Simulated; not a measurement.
# AlHgF5: one candidate structure, part 2 of 2

Aim: relax AlHgF5 from this start, ZnPd5Se type (P4/mmm, No. 123), and see where it ends.

DFT PBE, scalar-relativistic, plane waves, PAW.

### 4 The relaxation (candidate A)

input.yaml

```yaml
crystal:
  lattice:
    - [3.617811384, 0.0, 0.0]
    - [0.0, 3.617811384, 0.0]
    - [0.0, 0.0, 5.9595149821]
  atoms:
    - { symbol: Al, position: [0.5, 0.5, 0.0] }
    - { symbol: Hg, position: [0.0, 0.0, 0.5] }
    - { symbol: F, position: [0.5, 0.0, 0.7624158951] }
    - { symbol: F, position: [0.0, 0.5, 0.7624158951] }
    - { symbol: F, position: [0.5, 0.0, 0.2375841049] }
    - { symbol: F, position: [0.0, 0.5, 0.2375841049] }
    - { symbol: F, position: [0.0, 0.0, 0.0] }
basis:
  ecutwfc: 420
kpoints:
  mp_grid: { grid: [10, 10, 6] }
hamiltonian:
  xc: pbe
scf:
  occupations: { method: gaussian, width: 0.1 }
output:
  forces: true
  stress: true
  eigenvalues: true
relax:
  adjacent_minimum: "off"
  f_tol: 0.01
  max_steps: 80
  cell: { stress_tol: 0.05 }
```

The run is started by

```console
dft run input.yaml --threads 1 --pin off --max-ram 2560MiB --backend cpu --events-out ev --progress --plain --runs-dir out
```

Standard output (excerpt; [...] marks lines left out):

```text
Warning: RAYON_NUM_THREADS=1 ignored (pool sized by the plan → 1); use --threads N
[...]
Pseudopotentials: kind: paw
Pseudopotential: Al, paw, valence charge 3, recommended cutoff 420 eV (normal), Al.paw
Pseudopotential: Hg, paw, valence charge 20, recommended cutoff 420 eV (normal), Hg.paw
Pseudopotential: F, paw, valence charge 7, recommended cutoff 420 eV (normal), F.paw
Functional definition: PBE
[...]
Crystal: 7 atoms, lattice volume = 78.001 Å³
Basis set: ecut = 420 eV, 1507 PW (Γ), exchange–correlation on 50×50×80 points (8 copies of the dense FFT grid, shifted against one another)
Bands: 36, of which v1, the nominal top of the filled ones, is band 29 counted from 1 (28 counted from 0)
Symmetry: 16 space group operations
Space group: P4/mmm (ITA 123), of the structure as read, at distance tolerance 4.3e-5 Å
k-points: 84 of 600
[...]
  P = ⅓ Tr σ = 0.0133 GPa (0.133 kbar)
--- Band table (eV; the first three rows and the last of 84) ---
[...]
--- Relaxed structure (2 steps of the walk, 2 accepted, 1 SCFs on fresh bases) ---
  F+E_penalty+E_count = -18390.60114987 eV   max|allowed force component| = 6.673e-4 eV/Å   (the final SCF, on the basis selected at the relaxed cell)
  cell:  # Å, volume = 77.9321 Å³
    - [3.6165913171907937, 1.0192142913318269e-35, 0.0]
    - [1.0192142913318269e-35, 3.6165913171907937, 0.0]
    - [0.0, 0.0, 5.958231563946292]
  atoms:
    - { symbol: Al, position: [0.5, 0.5, -5.197940607784426e-21] }
    - { symbol: Hg, position: [6.684040572430928e-38, -2.0423457304650056e-38, 0.49999999999999994] }
    - { symbol: F, position: [0.5, 3.156352492536834e-38, 0.762226732160383] }
    - { symbol: F, position: [6.68404057243095e-38, 0.5, 0.762226732160383] }
    - { symbol: F, position: [0.5, 8.355050715538658e-38, 0.23777326783961694] }
    - { symbol: F, position: [6.68404057243095e-38, 0.5, 0.23777326783961694] }
    - { symbol: F, position: [1.7081437018434593e-37, -7.426711747145474e-39, -5.197940607784426e-21] }
```

Run time: 11 s. Hardware: 1 thread of AMD EPYC 9R45 (Zen 5), shared host; peak memory 0.5 GiB.

Step by step:

```csv
step,energy from step 1 (eV/cell),largest force component (eV/Å),pressure (GPa),volume (Å³)
1,0.0000,0.0092,-0.09,78.00
2,-0.0004,0.0007,0.02,77.93
3,-0.0001,0.0007,0.01,77.93
```

Step 1 is the start. Step 3 repeats the geometry before it on a plane-wave basis chosen anew for that cell, so its energy need not be comparable with the rows above.

|  | before | after | change |
| --- | --- | --- | --- |
| a (Å) | 3.618 | 3.617 | 0.0 % |
| b (Å) | 3.618 | 3.617 | 0.0 % |
| c (Å) | 5.960 | 5.958 | 0.0 % |
| volume (Å³/atom) | 11.14 | 11.13 | -0.1 % |
| shortest distance (Å) | 2.297 | 2.297 | 0.0 % |
| space group (0.01 Å) | P4/mmm | P4/mmm | same |

The run keeps the 16 symmetry operations of the start, so it could not have lowered the symmetry.

### 5 Variant: eigensolver.kind davidson

Changes to input.yaml since step 4:

```diff
@@ -21,6 +21,7 @@
   occupations: { method: gaussian, width: 0.1 }
+  eigensolver: { kind: davidson }
 output:
   forces: true
+  eigenvalues: true
   stress: true
-  eigenvalues: true
 relax:
```

The run is started by

```console
dft run input.yaml --threads 1 --pin off --max-ram 2560MiB --backend cpu --events-out ev --progress --plain --runs-dir out
```

Standard output (excerpt; [...] marks lines left out):

```text
Warning: RAYON_NUM_THREADS=1 ignored (pool sized by the plan → 1); use --threads N
[...]
[... 5 set-up lines as earlier in the session ...]
[...]
Crystal: 7 atoms, lattice volume = 78.001 Å³
Basis set: ecut = 420 eV, 1507 PW (Γ), exchange–correlation on 50×50×80 points (8 copies of the dense FFT grid, shifted against one another)
Bands: 36, of which v1, the nominal top of the filled ones, is band 29 counted from 1 (28 counted from 0)
[... 2 set-up lines as earlier in the session ...]
k-points: 84 of 600
[...]
        0.000000       0.000000       0.033134
  P = ⅓ Tr σ = 0.0132 GPa (0.132 kbar)
--- Band table (eV; the first three rows and the last of 84) ---
[...]
--- Relaxed structure (2 steps of the walk, 2 accepted, 1 SCFs on fresh bases) ---
  F+E_penalty+E_count = -18390.60114950 eV   max|allowed force component| = 6.526e-4 eV/Å   (the final SCF, on the basis selected at the relaxed cell)
  cell:  # Å, volume = 77.9322 Å³
    - [3.61659323158604, 1.0192142913318269e-35, 0.0]
    - [1.0192142913318269e-35, 3.61659323158604, 0.0]
    - [0.0, 0.0, 5.958230939174126]
  atoms:
    - { symbol: Al, position: [0.5, 0.5, 0.0] }
    - { symbol: Hg, position: [6.684040572430929e-38, -2.0423457304650058e-38, 0.49999999999999994] }
    - { symbol: F, position: [0.5, 3.156352492536851e-38, 0.7622270075945188] }
    - { symbol: F, position: [6.68404057243095e-38, 0.5, 0.7622270075945188] }
    - { symbol: F, position: [0.5, 8.355050715538691e-38, 0.23777299240548116] }
    - { symbol: F, position: [6.68404057243095e-38, 0.5, 0.23777299240548116] }
    - { symbol: F, position: [1.7081437018434593e-37, -7.426711747145474e-39, 0.0] }
```

Run time: 16 s. Hardware: 1 thread of AMD EPYC 9R45 (Zen 5), shared host; peak memory 0.5 GiB.

| run | ending | energy change | pressure (GPa) | gap (eV) | force (eV/Å) | cycles | time |
| --- | --- | --- | --- | --- | --- | --- | --- |
| step 4 | converged | 0 | 0.0 | 0.00 | 0.00 | - | 11 s |
| variant | converged | 0.0 meV/atom | 0.0 | 0.00 | 0.00 | - | 16 s |

The changed solver doesn't alter the result here (within 0.5 meV/atom).

### 6 Results

This closing draws on all 2 parts.

Formation energies count from the elements, computed with the same settings in runs not shown here.

Rows marked E are candidates relaxed earlier by the same steps.

```
candidate                           start  space group at the end  atoms  volume (Å³/atom)  energy above the lowest (meV/atom)  gap on the mesh (eV)  formation energy (eV/atom)
        A  ZnPd5Se type (P4/mmm, No. 123)                  P4/mmm      7             11.13                                 0.0                  0.00                      -1.670
       E1  YbGa5Co type (P4/mmm, No. 123)                  P4/mmm      7             11.16                               170.0                  0.00                      -1.500
```

**Reading.** The lowest is A, in P4/mmm; E1 follows 170 meV/atom higher. Other structures, not tried here, may lie lower. With -1.67 eV/atom the lowest lies under the elements, which doesn't yet make it stable against other compounds of them. Spin-orbit coupling is left out for Hg.
